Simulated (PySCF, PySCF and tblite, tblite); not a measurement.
# C₆H₄O₃S: telling isomers apart by computed NMR

Can the signals of one isomer of C₆H₄O₃S be assigned among several candidates?

Programs: PySCF 2.14.0 with density-fitted response routines of our own, and tblite 0.8.0. All values are computed, except where a source is named. Atoms count from 0 throughout.

## Step 1: The molecule as given

14 atoms, charge 0, multiplicity 1; geometry from: MMFF94s geometry. This is the first candidate.

Bonds of the start (Å): C1–C2 1.46, C1–C8 1.49, C2–C3 1.34, C2–H10 1.09, C3–C5 1.50, C3–S4 1.73, C5–C7 1.49, C5–O6 1.22, C7–C8 1.33, C7–H12 1.08, C8–O9 1.37, O0–C1 1.23, O9–H13 0.98, S4–H11 1.35.

## Step 2: GFN2-xTB relaxation, isomer A, conformer 1

The job: settings as JSON, then the geometry in Å.

```
{"job": {"xc": "GFN2-xTB", "basis": "xTB", "kind": "relax"}, "charge": 0, "multiplicity": 1}
O      1.653300     2.018700     0.709900
C      0.886700     1.114000     0.378500
C     -0.555000     1.292400     0.295500
C     -1.364300     0.292300    -0.070400
S     -3.080000     0.487600    -0.171700
C     -0.819700    -1.069500    -0.375400
O     -1.524100    -2.010500    -0.703600
C      0.653700    -1.238700    -0.268600
C      1.449900    -0.237600     0.081500
O      2.809600    -0.404900     0.176700
H     -0.936800     2.286500     0.521700
H     -3.380700    -0.773700    -0.548300
H      1.033200    -2.226400    -0.489800
H      3.173500     0.469400     0.441800
```

Command:

```
$ OMP_NUM_THREADS=1 python ens_run.py task.json out
```

The driver reads the study from task.json and runs its stages one after another.

Standard output:

```text
step      E/eV     max force
  0    -823.95103    1.769
  1    -824.02100    1.320
  2    -824.04922    0.534
  3    -824.06088    0.360
  4    -824.07454    0.319
  5    -824.08441    0.249
  6    -824.09251    0.257
  7    -824.10063    0.270
  8    -824.10875    0.246
  9    -824.11605    0.297
 10    -824.12155    0.313
 11    -824.12606    0.197
 12    -824.13013    0.164
 13    -824.13277    0.101
 14    -824.13397    0.076
 15    -824.13470    0.083
 16    -824.13549    0.094
 17    -824.13625    0.078
 18    -824.13673    0.045
 19    -824.13697    0.036
 20    -824.13697    0.036
 21    -824.13704    0.023
 22    -824.13717    0.024
 23    -824.13719    0.017
 24    -824.13723    0.015
 25    -824.13725    0.014
 26    -824.13727    0.013
 27    -824.13729    0.012
 28    -824.13731    0.012
 29    -824.13733    0.012
 30    -824.13734    0.010
 31    -824.13734    0.008
 32    -824.13735    0.005
 33    -824.13735    0.004
 34    -824.13735    0.003
```

Gain 0.186 eV; displacement 0.09 Å root mean square.

## Step 3: Shieldings, isomer A, conformer 1: wB97X-D/pcSseg-1 in dimethylsulfoxide

The job: settings as JSON, then the geometry in Å.

```
{"job": {"xc": "wB97X-D", "basis": "pcSseg-1", "solvent": "dimethylsulfoxide", "kind": "nmr", "pop": true}, "charge": 0, "multiplicity": 1}
O      1.725907     1.971163     0.700855
C      0.896340     1.124123     0.390567
C     -0.520987     1.318001     0.300952
C     -1.341287     0.301512    -0.055079
S     -3.051376     0.450246    -0.185518
C     -0.824776    -1.077460    -0.375649
O     -1.613730    -1.954210    -0.692874
C      0.595967    -1.263722    -0.281482
C      1.416669    -0.251269     0.073674
O      2.730635    -0.356701     0.178526
H     -0.908786     2.299864     0.526808
H     -3.151200    -0.849739    -0.547469
H      0.986363    -2.244506    -0.505700
H      3.059584     0.532225     0.450222
```

Standard output:

```text
coarse grid: 13880 points
cycle   1  E = -854.2595263236  dE =  2.518e+00  |g| = 1.263e+00  |ddm| = 4.058e+00
cycle   2  E = -853.8829070980  dE =  3.766e-01  |g| = 1.964e+00  |ddm| = 2.857e+00
cycle   3  E = -854.5734634330  dE = -6.906e-01  |g| = 1.160e-01  |ddm| = 1.887e+00
cycle   4  E = -854.5758310835  dE = -2.368e-03  |g| = 7.758e-02  |ddm| = 1.500e-01
cycle   5  E = -854.5769824424  dE = -1.151e-03  |g| = 1.750e-02  |ddm| = 7.559e-02
cycle   6  E = -854.5771181771  dE = -1.357e-04  |g| = 8.609e-03  |ddm| = 3.175e-02
cycle   7  E = -854.5771636245  dE = -4.545e-05  |g| = 3.236e-03  |ddm| = 1.716e-02
cycle   8  E = -854.5771844192  dE = -2.079e-05  |g| = 1.807e-03  |ddm| = 1.496e-02
cycle   9  E = -854.5771885846  dE = -4.165e-06  |g| = 5.903e-04  |ddm| = 6.741e-03
final grid: 134112 points
cycle  10  E = -854.6705943008  dE = -1.379e-04  |g| = 4.358e-03  |ddm| = 4.918e-02
cycle  11  E = -854.6705976225  dE = -3.322e-06  |g| = 2.873e-03  |ddm| = 8.765e-03
cycle  12  E = -854.6705991193  dE = -1.497e-06  |g| = 9.007e-04  |ddm| = 2.554e-03
cycle  13  E = -854.6705993751  dE = -2.559e-07  |g| = 3.487e-04  |ddm| = 1.382e-03
cycle  14  E = -854.6705994315  dE = -5.639e-08  |g| = 1.143e-04  |ddm| = 6.815e-04
cycle  15  E = -854.6705994523  dE = -2.075e-08  |g| = 9.304e-05  |ddm| = 3.756e-04
cycle  16  E = -854.6705994604  dE = -8.094e-09  |g| = 3.735e-05  |ddm| = 2.895e-04
cycle  17  E = -854.6705994619  dE = -1.520e-09  |g| = 1.663e-05  |ddm| = 1.202e-04
cycle  18  E = -854.6705994621  dE = -2.328e-10  |g| = 6.975e-06  |ddm| = 4.801e-05
converged SCF energy = -854.6705994621

GIAO shielding tensors (ppm)
atom      isotropic    diamagn.    paramagn.     s11        s22        s33       span
  0 O     -220.112     401.872    -621.984   -753.689   -307.343    400.698   1154.387
  1 C       -0.216     250.907    -251.123    -92.002    -18.589    109.942    201.944
  2 C       62.608     252.839    -190.230    -28.429     70.866    145.389    173.818
  3 C       16.264     265.102    -248.837    -99.490     19.449    128.834    228.324
  4 S      537.570    1055.023    -517.453    289.560    651.479    671.672    382.112
  5 C        0.582     248.949    -248.367    -98.922    -15.577    116.245    215.168
  6 O     -238.051     401.760    -639.812   -776.085   -296.350    358.281   1134.367
  7 C       80.596     254.560    -173.964     15.215     81.902    144.670    129.455
  8 C       19.108     256.231    -237.123    -88.053     30.626    114.750    202.804
  9 O      195.067     389.260    -194.193    101.601    164.170    319.429    217.829
 10 H       24.664      30.421      -5.757     21.428     23.125     29.440      8.011
 11 H       23.896      29.014      -5.117     14.926     23.134     33.629     18.703
 12 H       25.414      29.444      -4.030     22.270     25.502     28.470      6.200
 13 H       23.154      31.472      -8.318     13.700     22.773     32.990     19.290
```

Wall time 2.8 min (1 thread of Intel Xeon at 2.50GHz, shared host); peak memory 1 GiB.

Key values: HOMO -8.85 eV, LUMO -2.04 eV; dipole 0.65 D.

The fields below are evaluated on a grid from the run's orbitals.

Frontier orbitals at wB97X-D/pcSseg-1, with the share of their density that lies nearest to each atom:

| orbital | energy (eV) | lies on |
| --- | --- | --- |
| HOMO | -8.85 | S4 39 %; C2 22 %; C7 9 % |
| LUMO | -2.04 | C1, C3, C5 about 14 % each; O0, O6 about 14 % each; C8 10 % |

ELF in a plane through or near 14 of the atoms.

Ten even steps from '0' (0.00) to '9' (1.00):
```
0000000000000000000000000000
0000000000000000000000000000
0000000000000000000000000000
0000000000000698400000000000
0000000356401999900133200000
0000002688601999800477630000
0000015865723667302789861000
0000016886728565747262751000
0000001465276758339172641000
0000267502895115226579840000
0000279965224116971089981000
0000027338258484945523540000
0000038875373778186872000000
0000036861058652376884000000
0000001210199980288851000000
0000000000399980156520000000
0000000000058830001000000000
0000000000000000000000000000
0000000000000000000000000000
0000000000000000000000000000
```
The map spans 11.8 Å across and 10.2 Å up, centred on the molecule. Atoms in the plane (x, y in Å): O0 (-2.2, 1.7), C1 (-1.1, 1.0), C2 (0.2, 1.4), C3 (1.3, 0.6), S4 (2.9, 1.1), C5 (1.1, -0.9), O6 (2.0, -1.7), C7 (-0.3, -1.4), C8 (-1.3, -0.5), O9 (-2.6, -0.9), H10 (0.4, 2.5), H11 (3.3, -0.2), H12 (-0.5, -2.5), H13 (-3.1, -0.1).

log10 of the density (e/Å³) in the same plane.

Ten even steps from '0' (-4.0) to '9' (1.8):
```
0000000000000000000000000000
0000000000000000000000000000
0000000000001121100000000000
0000001223222344322222110000
0000023445444565433333322000
0000134566545676544455432100
0000235688766677655666543211
0000245688777797666797654210
0001245567797777777798654210
0001356656776566776667653210
0002457777776556766567643200
0002357887777777976655542100
0001356776667977778765431000
0001245555567766679764320000
0000123333457754566654210000
0000001222355554445443100000
0000000001234432223221000000
0000000000011111000000000000
0000000000000000000000000000
0000000000000000000000000000
```
The map spans 11.8 Å across and 10.2 Å up, centred on the molecule. Atoms in the plane (x, y in Å): O0 (-2.2, 1.7), C1 (-1.1, 1.0), C2 (0.2, 1.4), C3 (1.3, 0.6), S4 (2.9, 1.1), C5 (1.1, -0.9), O6 (2.0, -1.7), C7 (-0.3, -1.4), C8 (-1.3, -0.5), O9 (-2.6, -0.9), H10 (0.4, 2.5), H11 (3.3, -0.2), H12 (-0.5, -2.5), H13 (-3.1, -0.1).

On the surface of density 0.002 e/bohr³ the electrostatic potential runs from -1.36 V near O6 to 2.08 V near H13.

## Step 4: Single-point energy, isomer A, conformer 1: PBE0/def2-SVP in dimethylsulfoxide

The job, as its differences from that of step 3:

```diff
@@ -1,2 +1,2 @@
-{"job": {"xc": "wB97X-D", "basis": "pcSseg-1", "solvent": "dimethylsulfoxide", "kind": "nmr", "pop": true}, "charge": 0, "multiplicity": 1}
+{"job": {"xc": "PBE0", "basis": "def2-SVP", "solvent": "dimethylsulfoxide", "kind": "sp"}, "charge": 0, "multiplicity": 1}
 O      1.725907     1.971163     0.700855
```

Standard output:

```text
coarse grid: 13880 points
cycle   1  E = -853.4283112560  dE =  2.113e+00  |g| = 1.126e+00  |ddm| = 4.858e+00
cycle   2  E = -852.6070364756  dE =  8.213e-01  |g| = 2.309e+00  |ddm| = 4.121e+00
cycle   3  E = -853.6714124285  dE = -1.064e+00  |g| = 2.132e-01  |ddm| = 3.161e+00
cycle   4  E = -853.6795299796  dE = -8.118e-03  |g| = 1.116e-01  |ddm| = 3.258e-01
cycle   5  E = -853.6818679497  dE = -2.338e-03  |g| = 2.668e-02  |ddm| = 1.179e-01
cycle   6  E = -853.6820212931  dE = -1.533e-04  |g| = 9.469e-03  |ddm| = 3.271e-02
cycle   7  E = -853.6820400986  dE = -1.881e-05  |g| = 2.870e-03  |ddm| = 1.129e-02
cycle   8  E = -853.6820420632  dE = -1.965e-06  |g| = 1.534e-03  |ddm| = 5.254e-03
final grid: 134112 points
cycle   9  E = -853.7998386302  dE = -1.002e-06  |g| = 1.572e-02  |ddm| = 4.711e-02
cycle  10  E = -853.7996910688  dE =  1.476e-04  |g| = 3.130e-02  |ddm| = 4.659e-02
cycle  11  E = -853.7998891257  dE = -1.981e-04  |g| = 1.942e-03  |ddm| = 3.228e-02
cycle  12  E = -853.7998900145  dE = -8.887e-07  |g| = 3.925e-04  |ddm| = 2.772e-03
cycle  13  E = -853.7998900441  dE = -2.962e-08  |g| = 1.193e-04  |ddm| = 5.021e-04
cycle  14  E = -853.7998900473  dE = -3.228e-09  |g| = 4.548e-05  |ddm| = 1.781e-04
cycle  15  E = -853.7998900478  dE = -4.707e-10  |g| = 1.292e-05  |ddm| = 6.136e-05
converged SCF energy = -853.7998900478
```

Wall time 36 s (1 thread of Intel Xeon at 2.50GHz, shared host); peak memory 0.66 GiB.

Key values: HOMO -6.95 eV, LUMO -3.48 eV; dipole 0.62 D.

## Step 5: Averages, isomer A: properties at wB97X-D/pcSseg-1 in dimethylsulfoxide

The job: settings as JSON, then the geometry in Å.

```
{"job": {"study": "conf", "smiles": "O=C1C=C(S)C(=O)C=C1O", "search": {"seed": 9188, "n_embed": 90, "ff_keep": 18, "window": 2.5, "nmax": 4, "temps": [250, 298.15, 350], "t_ref": 298.15, "order": 0.0005}, "level": {"nmr": {"xc": "wB97X-D", "basis": "pcSseg-1", "solvent": "dimethylsulfoxide"}, "sp": {"xc": "PBE0", "basis": "def2-SVP", "solvent": "dimethylsulfoxide"}}, "kind": "conf"}, "charge": 0, "multiplicity": 1}
O      1.725907     1.971163     0.700855
C      0.896340     1.124123     0.390567
C     -0.520987     1.318001     0.300952
C     -1.341287     0.301512    -0.055079
S     -3.051376     0.450246    -0.185518
C     -0.824776    -1.077460    -0.375649
O     -1.613730    -1.954210    -0.692874
C      0.595967    -1.263722    -0.281482
C      1.416669    -0.251269     0.073674
O      2.730635    -0.356701     0.178526
H     -0.908786     2.299864     0.526808
H     -3.151200    -0.849739    -0.547469
H      0.986363    -2.244506    -0.505700
H      3.059584     0.532225     0.450222
```

Standard output:

```text
conformer  sym    E(xTB)   E(DFT)   G(298.15 K)  weight  dipole/D
    1     Cs      0.000    0.000    0.000   1.0000    0.620

mean shielding (ppm) by class
class atoms           250 K   298.15 K      350 K
  0 O  0           -220.112   -220.112   -220.112
  1 C  1             -0.216     -0.216     -0.216
  2 C  2             62.608     62.608     62.608
  3 C  3             16.264     16.264     16.264
  4 S  4             537.57     537.57     537.57
  5 C  5              0.582      0.582      0.582
  6 O  6           -238.051   -238.051   -238.051
  7 C  7             80.596     80.596     80.596
  8 C  8             19.108     19.108     19.108
  9 O  9            195.066    195.066    195.066
 10 H  10            24.664     24.664     24.664
 11 H  11            23.896     23.896     23.896
 12 H  12            25.414     25.414     25.414
 13 H  13            23.154     23.154     23.154
```

The search (ETKDG and KDG, MMFF94s, GFN2-xTB) embedded 90 structures, kept 2 distinct ones after the force field and 1 after xTB; 1 was carried on (window 2.5 kcal/mol at the search's own energies). Energies: PBE0/def2-SVP in dimethylsulfoxide with D3(BJ).

Conformer by conformer (298 K):

| no. | group | mirror pair | ΔE xTB | ΔE DFT | ΔG | weight (%) | μ (D) | C2–C3–S4–H11 (°) | C1–C8–O9–H13 (°) | A, B, C (GHz) |
| --- | --- | --- | --- | --- | --- | --- | --- | --- | --- | --- |
| 1 | Cs | no | 0.00 | 0.00 | 0.00 | 100.0 | 0.62 | 180 | 0 | 2.28, 0.84, 0.62 |

Energies in kcal/mol. ΔG holds xTB vibrations and rotation, symmetry numbers and mirror pairs.

Shifts against references run at the same level (13C TMS 188.0, 1H TMS 31.81 ppm of shielding), by class of atoms, at 298 K:

| atoms | environment | average |
| --- | --- | --- |
| C1 | ketone carbonyl carbon | 188.2 |
| C5 | ketone carbonyl carbon | 187.4 |
| C3 | β carbon of a C=C–C=O unit | 171.7 |
| C8 | alkene carbon bearing oxygen | 168.9 |
| C2 | β carbon of a C=C–C=O unit | 125.4 |
| C7 | β carbon of a C=C–C=O unit | 107.4 |
| H13 | hydrogen on an enol oxygen | 8.65 |
| H11 | hydrogen on a thiol sulfur | 7.91 |
| H10 | hydrogen on a β carbon of a C=C–C=O unit | 7.14 |
| H12 | hydrogen on a β carbon of a C=C–C=O unit | 6.39 |
| O6 | ketone oxygen | -238.1 (σ) |
| O0 | ketone oxygen | -220.1 (σ) |
| O9 | enol oxygen | 195.1 (σ) |
| S4 | thiol sulfur | 538 (σ) |

Effective distances for nuclear Overhauser effects, ⟨r⁻⁶⟩^(−1/6) over all pairs of two classes (Å): H12···H13 3.59.

## Step 6: GFN2-xTB relaxation, isomer B, conformer 1

The job: settings as JSON, then the geometry in Å.

```
{"job": {"xc": "GFN2-xTB", "basis": "xTB", "kind": "relax"}, "charge": 0, "multiplicity": 1}
O     -0.612800     2.958100    -0.388200
C     -0.368300     1.779400    -0.242600
C      1.038200     1.296800    -0.166200
C      1.311500     0.015500    -0.009800
O      2.621700    -0.433700     0.064800
C      0.228200    -1.009900     0.127000
O      0.542900    -2.185500     0.279500
C     -1.165400    -0.517200     0.069000
S     -2.425200    -1.702800     0.217400
C     -1.444800     0.775100    -0.099900
H      1.802800     2.047300    -0.267700
H      2.566100    -1.407300     0.185400
H     -1.648500    -2.781200     0.368000
H     -2.447100     1.165000    -0.158800
```

Standard output:

```text
step      E/eV     max force
  0    -823.78094    2.054
  1    -823.84951    1.406
  2    -823.87759    0.412
  3    -823.88369    0.293
  4    -823.88969    0.193
  5    -823.89526    0.172
  6    -823.89843    0.151
  7    -823.90037    0.136
  8    -823.90206    0.117
  9    -823.90436    0.134
 10    -823.90665    0.165
 11    -823.90858    0.109
 12    -823.91008    0.090
 13    -823.91130    0.095
 14    -823.91229    0.099
 15    -823.91306    0.080
 16    -823.91369    0.068
 17    -823.91418    0.055
 18    -823.91447    0.048
 19    -823.91461    0.032
 20    -823.91461    0.032
 21    -823.91466    0.026
 22    -823.91474    0.014
 23    -823.91476    0.014
 24    -823.91477    0.011
 25    -823.91478    0.006
 26    -823.91479    0.005
 27    -823.91479    0.005
 28    -823.91479    0.005
 29    -823.91479    0.003
```

Gain 0.134 eV; displacement 0.06 Å root mean square.

**GFN2-xTB relaxation, isomer B, conformer 2**

The job: settings as JSON, then the geometry in Å.

```
{"job": {"xc": "GFN2-xTB", "basis": "xTB", "kind": "relax"}, "charge": 0, "multiplicity": 1}
O      0.012500     2.801500    -0.706000
C     -0.058600     1.624000    -0.415100
C     -1.334300     0.947700    -0.173900
C     -1.401200    -0.332600     0.140700
O     -2.617400    -0.967700     0.370600
C     -0.171600    -1.163400     0.294900
O     -0.293700    -2.343100     0.596500
C      1.145000    -0.473200     0.068800
S      2.583500    -1.429500     0.235800
C      1.171900     0.817400    -0.257900
H     -2.239200     1.552800    -0.288300
H     -2.397100    -1.899800     0.587800
H      3.497000    -0.493100    -0.032300
H      2.102500     1.358600    -0.443900
```

Standard output:

```text
step      E/eV     max force
  0    -823.64670    2.162
  1    -823.71463    1.558
  2    -823.74966    0.533
  3    -823.75871    0.398
  4    -823.77037    0.306
  5    -823.78065    0.255
  6    -823.78577    0.203
  7    -823.78925    0.174
  8    -823.79157    0.150
  9    -823.79430    0.179
 10    -823.79660    0.120
 11    -823.79785    0.082
 12    -823.79859    0.074
 13    -823.79926    0.067
 14    -823.79984    0.070
 15    -823.80036    0.074
 16    -823.80084    0.067
 17    -823.80127    0.051
 18    -823.80158    0.044
 19    -823.80181    0.033
 20    -823.80181    0.033
 21    -823.80191    0.029
 22    -823.80207    0.025
 23    -823.80210    0.021
 24    -823.80215    0.022
 25    -823.80219    0.016
 26    -823.80221    0.015
 27    -823.80223    0.014
 28    -823.80226    0.014
 29    -823.80228    0.011
 30    -823.80229    0.012
 31    -823.80230    0.009
 32    -823.80231    0.008
 33    -823.80232    0.008
 34    -823.80232    0.007
 35    -823.80233    0.005
 36    -823.80233    0.005
 37    -823.80233    0.005
 38    -823.80234    0.005
 39    -823.80234    0.004
```

Gain 0.156 eV; displacement 0.06 Å root mean square.

## Step 7: Shieldings, isomer B, conformer 1: wB97X-D/pcSseg-1 in dimethylsulfoxide

The job: settings as JSON, then the geometry in Å.

```
{"job": {"xc": "wB97X-D", "basis": "pcSseg-1", "solvent": "dimethylsulfoxide", "kind": "nmr", "pop": false}, "charge": 0, "multiplicity": 1}
O     -0.622144     2.982084    -0.393985
C     -0.361797     1.801874    -0.238703
C      1.016036     1.311261    -0.172096
C      1.298836     0.007213    -0.001174
O      2.543115    -0.479849     0.064272
C      0.225710    -1.008884     0.130046
O      0.519410    -2.183382     0.283304
C     -1.160287    -0.515343     0.064638
S     -2.394981    -1.738348     0.225111
C     -1.421685     0.795164    -0.107563
H      1.807390     2.038793    -0.265882
H      2.483632    -1.445924     0.190364
H     -1.496835    -2.724094     0.355646
H     -2.437078     1.158963    -0.156145
```

Standard output:

```text
coarse grid: 13880 points
cycle   1  E = -854.2555838229  dE =  2.465e+00  |g| = 1.266e+00  |ddm| = 4.012e+00
cycle   2  E = -853.8902046746  dE =  3.654e-01  |g| = 1.954e+00  |ddm| = 3.142e+00
cycle   3  E = -854.5742256437  dE = -6.840e-01  |g| = 1.091e-01  |ddm| = 2.068e+00
cycle   4  E = -854.5761896336  dE = -1.964e-03  |g| = 7.427e-02  |ddm| = 1.459e-01
cycle   5  E = -854.5772219119  dE = -1.032e-03  |g| = 1.675e-02  |ddm| = 7.661e-02
cycle   6  E = -854.5772989739  dE = -7.706e-05  |g| = 6.309e-03  |ddm| = 2.992e-02
cycle   7  E = -854.5773134174  dE = -1.444e-05  |g| = 2.621e-03  |ddm| = 1.248e-02
cycle   8  E = -854.5773169273  dE = -3.510e-06  |g| = 1.186e-03  |ddm| = 7.133e-03
final grid: 134112 points
cycle   9  E = -854.6674777292  dE = -2.147e-04  |g| = 4.473e-03  |ddm| = 4.992e-02
cycle  10  E = -854.6674808899  dE = -3.161e-06  |g| = 2.758e-03  |ddm| = 8.684e-03
cycle  11  E = -854.6674819479  dE = -1.058e-06  |g| = 1.482e-03  |ddm| = 2.717e-03
cycle  12  E = -854.6674823497  dE = -4.018e-07  |g| = 3.167e-04  |ddm| = 1.960e-03
cycle  13  E = -854.6674823875  dE = -3.787e-08  |g| = 1.002e-04  |ddm| = 5.733e-04
cycle  14  E = -854.6674823957  dE = -8.145e-09  |g| = 4.228e-05  |ddm| = 3.322e-04
cycle  15  E = -854.6674823979  dE = -2.181e-09  |g| = 2.467e-05  |ddm| = 1.558e-04
cycle  16  E = -854.6674823983  dE = -4.516e-10  |g| = 9.796e-06  |ddm| = 6.443e-05
converged SCF energy = -854.6674823983

GIAO shielding tensors (ppm)
atom      isotropic    diamagn.    paramagn.     s11        s22        s33       span
  0 O     -318.207     404.020    -722.227   -962.672   -342.468    350.521   1313.193
  1 C       -6.598     250.078    -256.677    -89.887    -43.917    114.008    203.895
  2 C       72.903     254.133    -181.229     -5.857     88.173    136.394    142.251
  3 C       23.321     255.983    -232.662    -77.802     33.245    114.519    192.321
  4 O      216.941     388.816    -171.874    146.908    202.345    301.572    154.664
  5 C       -1.500     251.080    -252.581    -92.615    -20.868    108.982    201.597
  6 O     -254.345     400.400    -654.744   -818.383   -346.905    402.254   1220.637
  7 C       33.885     266.346    -232.461    -66.276     33.039    134.891    201.167
  8 S      568.070    1054.846    -486.776    331.922    628.188    744.100    412.177
  9 C       49.992     251.010    -201.018    -57.574     72.852    134.699    192.273
 10 H       25.576      29.373      -3.797     23.041     24.652     29.035      5.994
 11 H       24.335      32.408      -8.072     14.837     23.926     34.243     19.406
 12 H       25.457      29.061      -3.605     16.863     24.927     34.581     17.718
 13 H       24.817      30.579      -5.762     22.157     22.161     30.132      7.975
```

Run time: 2.2 min. Hardware: 1 thread of Intel Xeon at 2.50GHz, shared host; peak memory 1.1 GiB.

This run: HOMO -8.87 eV, LUMO -2.10 eV; dipole 3.74 D.

[end of part 1 of 4]
